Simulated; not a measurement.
**EuHg2: a relaxation**

This session takes EuHg2 and sets out to find the bulk's equilibrium cell.

Program: an electronic-structure code. Level of theory: DFT PBE+U, scalar-relativistic, plane waves, PAW. These are calculated values, not measurements.

1 further run of the same task is left out (set aside as unsound or not needed).

## (1) The system as given

The structure is hexagonal, space group P6/mmm (No. 191). The conventional cell has a = 4.389 Å, b = 4.389 Å, c = 4.752 Å, α = 90.00°, β = 90.00°, γ = 120.00°. Eu (site symmetry 6/mmm) has 12 Hg at 3.47 Å as nearest neighbours. Hg (site symmetry -6m2) has 3 Hg at 2.53 Å as nearest neighbours.

Coordinates:

```xyz
3
Lattice="4.3886 0.0000 0.0000 -2.1943 3.8006 0.0000 0.0000 0.0000 4.7518" Properties=species:S:1:pos:R:3 pbc="T T T"
Eu    0.0000    0.0000    0.0000
Hg    0.0000    2.5337    2.3759
Hg    2.1943    1.2669    2.3759
```

(A quick probe on a coarse mesh, which set the mesh and smearing, is not shown.)

## (3) Coarse relaxation

Contents of input.yaml:

```yaml
crystal:
  lattice:
    - [4.388569816, 0.0, 0.0]
    - [-2.194284908, 3.8006129469, 0.0]
    - [0.0, 0.0, 4.7517769085]
  atoms:
    - { symbol: Eu, position: [0.0, 0.0, 0.0], spin: 7.73 }
    - { symbol: Hg, position: [0.3333333333, 0.6666666667, 0.5] }
    - { symbol: Hg, position: [0.6666666667, 0.3333333333, 0.5] }
basis:
  ecutwfc: 420
kpoints:
  mp_grid: { grid: [6, 6, 4] }
hamiltonian:
  xc: pbe
  hubbard: { sites: [{ species: Eu, l: f, u_eff: 6.0 }] }
scf:
  occupations: { method: gaussian, width: 0.1 }
  lower_state_search: "off"
output:
  forces: true
  stress: true
  eigenvalues: true
  populations: true
magnetization:
  spin_polarized: true
relax:
  adjacent_minimum: "off"
  f_tol: 0.05
  max_steps: 80
  cell: { stress_tol: 0.5 }
checkpoint:
  read: start.run
  write: ck
  compress: false
  write_wavefunctions: false
  write_every: 100000
```

The run is started by

```sh
> dft run input.yaml --threads 4 --pin off --max-ram 10240MiB --backend cpu --events-out ev --progress --plain --runs-dir out
```

Further runs follow: relaxing cell and atoms.

What does the calculation give? Wanted: bulk: relaxed cell; bulk: volume; bulk: total moment.

**Answer**, as computed:

| quantity | value |
| --- | --- |
| bulk: relaxed cell | a = 5.085 Å, b = 5.085 Å, c = 3.836 Å, α = 90.00°, β = 90.00°, γ = 120.00° |
| bulk: space group (0.01 Å) | P6/mmm (No. 191) |
| bulk: volume | 28.64 Å³/atom |
| bulk: total moment | 7.32 μB/cell |

The bulk's relaxed volume is 8.4 % larger than at the start. The shape changed too: the edges of the input's cell moved by +15.9, +15.9, -19.3 %. The magnetic state reached may not be the lowest one. Spin-orbit coupling is left out for Eu, Hg.

Wall times: PBE+U single point (3 atoms), 7.5 s; PBE+U cell relaxation (2 runs, 3 atoms), 42 to 59 s each; PBE+U relaxation (6 atoms), 2.7 min. They ran on 4 threads of Arm Neoverse V1. This isn't a like-for-like benchmark. The hosts were shared with other jobs. The program was a development build.
